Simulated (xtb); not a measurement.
# C5H11B (SMILES BCCCC=C): GFN1-xTB

Aim: an optimisation with harmonic vibrations of C5H11B. 

Program for the calculation: xtb 6.7.1.

10 further runs of the same task are left out: 10 set aside as unsound or not needed.

## 1. Starting point

C5H11B: 17 atoms, total charge 0, spin state singlet. As SMILES, `BCCCC=C`. The shape is that of a GFN2-xTB optimisation. This is one conformer, not always the lowest. The run starts from this shape.

Bond lengths: B1–C2 1.567 Å, C2–C3 1.530 Å, C3–C4 1.537 Å, C4–C5 1.496 Å, C5–C6 1.319 Å, B1–H7 1.169 Å, B1–H8 1.168 Å, C2–H9 1.095 Å, C2–H10 1.096 Å, C3–H11 1.092 Å, C3–H12 1.092 Å, C4–H13 1.094 Å, C4–H14 1.092 Å, C5–H15 1.082 Å, C6–H16 1.077 Å, C6–H17 1.079 Å. Some angles: B1–C2–C3 116.8°, C2–C3–C4 113.4°, C3–C4–C5 112.3°, C4–C5–C6 124.2°, B1–C2–H9 107.9°, B1–C2–H10 109.2°, C3–C2–H9 109.0°, C3–C2–H10 108.9°, C2–B1–H7 119.0°, C2–B1–H8 121.5°.

## 2. An optimisation with harmonic vibrations at GFN1-xTB

The input, input.xyz:

```xyz
17

B      1.824920    -2.080970    -0.868780
C      1.269260    -0.730300    -0.299860
C     -0.059460    -0.235030    -0.874760
C     -0.485510     1.138140    -0.331760
C     -0.817340     1.093780     1.125930
C     -2.042270     1.170630     1.610090
H      2.858780    -2.472740    -0.488480
H      1.229750    -2.700450    -1.660850
H      1.170610    -0.836840     0.785780
H      2.025080     0.053000    -0.428640
H      0.026690    -0.162990    -1.961120
H     -0.844700    -0.960290    -0.652340
H      0.326470     1.851960    -0.497890
H     -1.359770     1.480740    -0.889560
H      0.022060     0.978750     1.799610
H     -2.245560     1.121940     2.666640
H     -2.899010     1.290660     0.965980
```

Started as:

```bash
$ xtb input.xyz --ohess vtight --gfn 1 | tee out.txt
```

Standard output:

```text
* xtb version 6.7.1
   ID    Z sym.   atoms
    1    5 B      1
    2    6 C      2-6
    3    1 H      7-17

           -------------------------------------------------
          |                Calculation Setup                |
           -------------------------------------------------

          program call               : xtb input.xyz --ohess vtight --gfn 1
          coordinate file            : input.xyz
          omp threads                :                     1

           -------------------------------------------------
          |                 G F N 1 - x T B                 |
           -------------------------------------------------

      * Hamiltonian:
        H0-scaling (s, p, d)           1.850000    2.250000    2.000000
        zeta-weighting                 0.000000
      * Dispersion:
        s8                             2.400000
        a1                             0.630000
        a2                             5.000000
        s9                             0.000000
      * Repulsion:
        kExp                           1.500000
        rExp                           1.000000
      * Coulomb:
        alpha                          2.000000
        third order                    atomic
        anisotropic                    false
      * Halogen bond correction:
        rad-scale                      1.300000
        damping                        0.440000

          ...................................................
          :                      SETUP                      :
          :.................................................:
          :  # basis functions                  46          :
          :  # atomic orbitals                  46          :
          :  # shells                           34          :
          :  # electrons                        34          :
          :  # halogen bonds                     0          :
          :  max. iterations                   250          :
          :  Hamiltonian                  GFN1-xTB          :
          :  restarted?                      false          :
          :  GBSA solvation                  false          :
          :  PC potential                    false          :
          :  electronic temp.          300.0000000     K    :
          :  accuracy                    1.0000000          :
          :  -> integral cutoff          0.2500000E+02      :
          :  -> integral neglect         0.1000000E-07      :
          :  -> SCF convergence          0.1000000E-05 Eh   :
          :  -> wf. convergence          0.2000000E-04 e    :
          :  Broyden damping             0.4000000          :
          :  net charge                          0          :
          :  unpaired electrons                  0          :
          ...................................................

 iter      E             dE          RMSdq      gap      omega  full diag
   1    -18.0907713 -0.180908E+02  0.827E+00    4.06       0.0  T
   2    -18.1152074 -0.244361E-01  0.500E+00    4.44       1.0  T
   3    -18.1155339 -0.326558E-03  0.809E-01    3.93       1.0  T
[... 5 lines of this table left out ...]
   9    -18.1198228 -0.417195E-10  0.504E-05    4.18     481.7  T

   *** convergence criteria satisfied after 9 iterations ***

         #    Occupation            Energy/Eh            Energy/eV
      -------------------------------------------------------------
         1        2.0000           -0.6577397             -17.8980
       ...           ...                  ...                  ...
        11        2.0000           -0.4988600             -13.5747
        12        2.0000           -0.4939909             -13.4422
        13        2.0000           -0.4785107             -13.0209
[... 8 lines of this table left out ...]
        22                         -0.1051722              -2.8619
       ...                                ...                  ...
        46                          0.6039152              16.4334
      -------------------------------------------------------------
                  HL-Gap            0.1535312 Eh            4.1778 eV
             Fermi-level           -0.3562744 Eh           -9.6947 eV

 SCC (total)                   0 d,  0 h,  0 min,  0.011 sec
 SCC setup                      ...        0 min,  0.000 sec (  0.874%)
 Dispersion                     ...        0 min,  0.000 sec (  0.590%)
 classical contributions        ...        0 min,  0.000 sec (  0.194%)
 integral evaluation            ...        0 min,  0.003 sec ( 24.929%)
 iterations                     ...        0 min,  0.003 sec ( 23.039%)
 molecular gradient             ...        0 min,  0.005 sec ( 49.156%)
 printout                       ...        0 min,  0.000 sec (  1.143%)

[... 3 lines left out ...]
         :: total energy             -17.841158445769 Eh    ::
[... 38 lines left out ...]
          :   energy convergence         0.1000000E-06 Eh   :
          :   grad. convergence          0.2000000E-03 Eh/α :
[... 26 lines left out ...]
 * total energy  :   -17.8411584 Eh     change       -0.7286616E-11 Eh
[... 17 lines left out ...]
 * total energy  :   -17.8416545 Eh     change       -0.4960609E-03 Eh
[... 17 lines left out ...]
 * total energy  :   -17.8416843 Eh     change       -0.2980527E-04 Eh
[... 16 lines left out ...]
 * total energy  :   -17.8416968 Eh     change       -0.1250612E-04 Eh
[... 16 lines left out ...]
 * total energy  :   -17.8417010 Eh     change       -0.4185336E-05 Eh
[... 15 lines left out ...]
 * total energy  :   -17.8417031 Eh     change       -0.2059452E-05 Eh
[... 14 lines left out ...]
 * total energy  :   -17.8417032 Eh     change       -0.1287452E-06 Eh
[... 14 lines left out ...]
 * total energy  :   -17.8417035 Eh     change       -0.3035519E-06 Eh
[... 14 lines left out ...]
 * total energy  :   -17.8417037 Eh     change       -0.2261959E-06 Eh
[... 14 lines left out ...]
 * total energy  :   -17.8417040 Eh     change       -0.2932453E-06 Eh
[... 14 lines left out ...]
 * total energy  :   -17.8417044 Eh     change       -0.3876385E-06 Eh
[... 15 lines left out ...]
 * total energy  :   -17.8417050 Eh     change       -0.5561584E-06 Eh
[... 15 lines left out ...]
 * total energy  :   -17.8417056 Eh     change       -0.6616442E-06 Eh
[... 15 lines left out ...]
 * total energy  :   -17.8417062 Eh     change       -0.5987634E-06 Eh
[... 15 lines left out ...]
 * total energy  :   -17.8417065 Eh     change       -0.2546403E-06 Eh
[... 15 lines left out ...]
 * total energy  :   -17.8417067 Eh     change       -0.2385968E-06 Eh
[... 15 lines left out ...]
 * total energy  :   -17.8417070 Eh     change       -0.3147215E-06 Eh
[... 15 lines left out ...]
 * total energy  :   -17.8417073 Eh     change       -0.2571322E-06 Eh
[... 15 lines left out ...]
 * total energy  :   -17.8417076 Eh     change       -0.3157869E-06 Eh
[... 15 lines left out ...]
 * total energy  :   -17.8417079 Eh     change       -0.2806523E-06 Eh
[... 26 lines left out ...]
 * total energy  :   -17.8417081 Eh     change       -0.1805837E-06 Eh
[... 14 lines left out ...]
 * total energy  :   -17.8417081 Eh     change       -0.2329799E-07 Eh
[... 4 lines left out ...]
   *** GEOMETRY OPTIMIZATION CONVERGED AFTER 22 ITERATIONS ***
[... 2 lines left out ...]
 total energy gain   :        -0.0005496 Eh       -0.3449 kcal/mol
[... 15 lines left out ...]
 final structure:
[... 40 lines left out ...]
          |                Final Singlepoint                |
[... 19 lines left out ...]
          :  -> SCF convergence          0.1000000E-05 Eh   :
          :  -> wf. convergence          0.2000000E-04 e    :
[... 10 lines left out ...]
   *** convergence criteria satisfied after 3 iterations ***
[... 28 lines left out ...]
         :: total energy             -17.841708084229 Eh    ::
[... 81 lines left out ...]
 dipole moment from electron density (au)
[... 31 lines left out ...]
 * 4 distinct bonds (by element types)

   Z      Z             #   av. dist./Å        max./Å        min./Å
   1 H    5 B           2     1.1869946     1.1871730     1.1868161
   1 H    6 C           9     1.0917828     1.0978596     1.0819167
   5 B    6 C           1     1.5600975     1.5600975     1.5600975
   6 C    6 C           3     1.4657724     1.5389736     1.3231918

           -------------------------------------------------
          |               Frequency Printout                |
           -------------------------------------------------
 projected vibrational frequencies (cm⁻¹)
eigval :       -0.00    -0.00     0.00     0.00     0.00     0.00
eigval :       36.21    42.84    92.34   116.59   223.12   285.13
Molecule has no symmetry elements
It seems to be the C1 point group
eigval :      376.43   438.12   563.37   645.52   773.51   796.48
eigval :      871.51   879.40   902.91   971.94   999.90  1004.18
eigval :     1013.52  1073.10  1110.57  1134.75  1211.70  1225.98
eigval :     1254.64  1277.79  1279.42  1318.83  1353.22  1402.96
eigval :     1421.27  1464.59  1472.27  1715.53  2534.47  2569.35
eigval :     2973.59  2989.07  2998.22  3009.06  3024.88  3034.07
eigval :     3083.83  3105.23  3149.09
 reduced masses (amu)
   1:  9.63   2:  9.57   3:  9.35   4: 10.07   5: 10.17   6:  8.52   7:  7.59   8:  4.71
   9:  4.68  10:  6.53  11:  7.19  12:  7.33  13:  7.63  14:  6.31  15:  2.78  16:  5.99
  17:  5.08  18:  4.07  19:  4.10  20:  4.06  21:  6.05  22:  5.86  23:  3.46  24:  6.71
  25:  4.14  26:  6.13  27:  5.14  28:  6.63  29:  3.79  30:  2.82  31:  2.85  32:  3.55
  33:  3.89  34:  4.51  35:  5.48  36:  2.60  37:  2.00  38:  2.12  39:  2.03  40: 11.14
  41:  1.44  42:  2.09  43:  1.60  44:  1.90  45:  1.53  46:  1.55  47:  1.97  48:  2.02
  49:  1.82  50:  1.59  51:  2.11
 IR intensities (km·mol⁻¹)
   1:  0.06   2:  0.06   3:  0.08   4:  0.01   5:  0.00   6:  0.06   7:  0.11   8:  0.09
   9:  2.99  10:  1.05  11:  0.44  12:  1.02  13:  1.80  14:  1.77  15:  4.52  16:  2.01
  17:  8.36  18: 52.27  19:  2.96  20: 23.39  21: 34.12  22: 16.41  23: 27.83  24: 31.37
  25: 21.25  26:  3.57  27:  5.52  28: 15.43  29:  2.13  30: 45.10  31:  0.35  32: 17.18
  33: 40.03  34: 12.38  35: 21.53  36:  1.31  37: 24.89  38:  6.99  39:  7.53  40: 18.39
  41:120.26  42:175.25  43:  9.52  44: 10.05  45: 15.11  46: 15.72  47: 26.73  48: 36.75
  49: 22.73  50:  6.29  51: 19.44
 Raman intensities (Ä⁴*amu⁻¹)
   1:  0.00   2:  0.00   3:  0.00   4:  0.00   5:  0.00   6:  0.00   7:  0.00   8:  0.00
   9:  0.00  10:  0.00  11:  0.00  12:  0.00  13:  0.00  14:  0.00  15:  0.00  16:  0.00
  17:  0.00  18:  0.00  19:  0.00  20:  0.00  21:  0.00  22:  0.00  23:  0.00  24:  0.00
  25:  0.00  26:  0.00  27:  0.00  28:  0.00  29:  0.00  30:  0.00  31:  0.00  32:  0.00
  33:  0.00  34:  0.00  35:  0.00  36:  0.00  37:  0.00  38:  0.00  39:  0.00  40:  0.00
  41:  0.00  42:  0.00  43:  0.00  44:  0.00  45:  0.00  46:  0.00  47:  0.00  48:  0.00
  49:  0.00  50:  0.00  51:  0.00
 output can be read by thermo (or use thermo option).
 writing <g98.out> molden fake output.
 recommended (thermochemical) frequency scaling factor: 1.0
           -------------------------------------------------
          |             Thermodynamic Functions             |
           -------------------------------------------------

c1  symmetry found (for desy threshold:  0.10E+00) used in thermo

          ...................................................
          :                      SETUP                      :
          :.................................................:
          :  # frequencies                          45      :
          :  # imaginary freq.                       0      :
          :  linear?                             false      :
          :  only rotor calc.                    false      :
          :  symmetry                               c1      :
          :  rotational number                       1      :
          :  scaling factor                  1.0000000      :
          :  rotor cutoff                   50.0000000 cm⁻¹ :
          :  imag. cutoff                  -20.0000000 cm⁻¹ :
          :.................................................:

    mode    ω/cm⁻¹     T·S(HO)/kcal·mol⁻¹    T·S(FR)/kcal·mol⁻¹   T·S(vib)
   ------------------------------------------------------------------------
       1     36.21    -1.62684 ( 21.57%)    -1.15158 ( 78.43%)    -1.25409
       2     42.84    -1.52752 ( 35.01%)    -1.10186 ( 64.99%)    -1.25090
       3     92.34    -1.07628 ( 92.08%)    -0.87459 (  7.92%)    -1.06032
       4    116.59    -0.94101 ( 96.73%)    -0.80557 (  3.27%)    -0.93658
       5    223.12    -0.57651 ( 99.75%)    -0.61337 (  0.25%)    -0.57660
       6    285.13    -0.44802 ( 99.91%)    -0.54074 (  0.09%)    -0.44811
   ------------------------------------------------------------------------

   temp. (K)  partition function   enthalpy   heat capacity  entropy
                                   cal/mol     cal/K/mol   cal/K/mol   J/K/mol
 298.15  VIB   778.                 3597.116     21.602     23.049
         ROT  0.189E+06              888.752      2.981     27.127
         INT  0.147E+09             4485.868     24.583     50.176
         TR   0.718E+27             1481.254      4.968     39.107
         TOT                        5967.1220    29.5507    89.2831   373.5605

       T/K    H(0)-H(T)+PV         H(T)/Eh          T*S/Eh         G(T)/Eh
   ------------------------------------------------------------------------
    298.15    0.950921E-02    0.153536E+00    0.424213E-01    0.111115E+00
   ------------------------------------------------------------------------

         :::::::::::::::::::::::::::::::::::::::::::::::::::::
         ::                  THERMODYNAMIC                  ::
         :::::::::::::::::::::::::::::::::::::::::::::::::::::
         :: total free energy         -17.730593276406 Eh   ::
         ::.................................................::
         :: total energy              -17.841708084229 Eh   ::
         :: zero point energy           0.144026875004 Eh   ::
         :: G(RRHO) w/o ZPVE           -0.032912067181 Eh   ::
         :: G(RRHO) contrib.            0.111114807823 Eh   ::
         :::::::::::::::::::::::::::::::::::::::::::::::::::::

optimized geometry written to: xtbopt.xyz

           -------------------------------------------------
          | TOTAL ENERGY              -17.841708084229 Eh   |
          | TOTAL ENTHALPY            -17.688171995095 Eh   |
          | TOTAL FREE ENERGY         -17.730593276406 Eh   |
          | GRADIENT NORM               0.000024977260 Eh/α |
          | HOMO-LUMO GAP               4.195262860150 eV   |
           -------------------------------------------------

------------------------------------------------------------------------
------------------------------------------------------------------------
 total:
 * wall-time:     0 d,  0 h,  0 min,  1.195 sec
 *  cpu-time:     0 d,  0 h,  0 min,  1.191 sec
 * ratio c/w:     0.997 speedup
 SCF:
 * wall-time:     0 d,  0 h,  0 min,  0.011 sec
 *  cpu-time:     0 d,  0 h,  0 min,  0.011 sec
 * ratio c/w:     0.984 speedup
 ANC optimizer:
 * wall-time:     0 d,  0 h,  0 min,  0.220 sec
 *  cpu-time:     0 d,  0 h,  0 min,  0.219 sec
 * ratio c/w:     0.996 speedup
 analytical hessian:
 * wall-time:     0 d,  0 h,  0 min,  0.957 sec
 *  cpu-time:     0 d,  0 h,  0 min,  0.954 sec
 * ratio c/w:     0.997 speedup
```

Standard error:

```text
normal termination of xtb
```

It also wrote xtbopt.xyz:

```text
17
 energy: -17.841708084229 gnorm: 0.000024977784 xtb: 6.7.1
B            1.80038811966451       -2.07546132062991       -0.85253803986203
C            1.28264340023468       -0.71103812329351       -0.30100066543421
C           -0.05104384076242       -0.22141626242760       -0.88258404268858
C           -0.47807467912247        1.15135247370255       -0.33341192003684
C           -0.81500617583269        1.08963027493559        1.12936103820290
C           -2.04913284880948        1.14783930082395        1.60304782856751
H            2.87417192539035       -2.46559209740157       -0.52979066148823
H            1.14602819805581       -2.75173103128522       -1.57572861515573
H            1.19086349562563       -0.81848245072344        0.78772684703771
H            2.05178811627804        0.05789095195883       -0.44287421964425
H            0.04000614822666       -0.14388539111299       -1.97069981412980
H           -0.83543458409907       -0.95349976122722       -0.66593982598298
H            0.33482821597364        1.86818233284085       -0.49191478091355
H           -1.34905421601292        1.49597206943750       -0.90056383061354
H            0.02811511454377        0.97690442737303        1.80604516699279
H           -2.25958596707232        1.09151905454872        2.66280305492011
H           -2.91150042236903        1.26180555246296        0.95805248024614
```

Run time: 1.3 s. Hardware: 1 thread of Intel Xeon 6975P-C (Granite Rapids), shared host.

## 3. What came out

Level: GFN1-xTB.

| quantity | value |
| --- | --- |
| total energy at the end | -17.84171 Eh |
| dipole moment | 0.61 D |
| HOMO energy | -11.79 eV |
| LUMO energy | -7.59 eV |
| HOMO–LUMO gap | 4.20 eV |
| dispersion energy | -15.79 kJ/mol |
| lowest harmonic wavenumber | 36 cm⁻¹ |
| highest harmonic wavenumber | 3149 cm⁻¹ |
| zero-point energy | 378.1 kJ/mol |

**Reading.** At the final geometry: Bond lengths: B1–C2 1.560 Å, C2–C3 1.535 Å, C3–C4 1.539 Å, C4–C5 1.502 Å, C5–C6 1.323 Å, B1–H7 1.187 Å, B1–H8 1.187 Å, C2–H9 1.098 Å, C2–H10 1.097 Å, C3–H11 1.095 Å, C3–H12 1.095 Å, C4–H13 1.095 Å, C4–H14 1.095 Å, C5–H15 1.087 Å, C6–H16 1.082 Å, C6–H17 1.083 Å. Some angles: B1–C2–C3 115.7°, C2–C3–C4 113.0°, C3–C4–C5 111.9°, C4–C5–C6 123.8°, B1–C2–H9 107.0°, B1–C2–H10 109.6°, C3–C2–H9 109.5°, C3–C2–H10 109.7°, C2–B1–H7 119.4°, C2–B1–H8 122.1°. All 45 modes are real, so the shape is a minimum at this level.
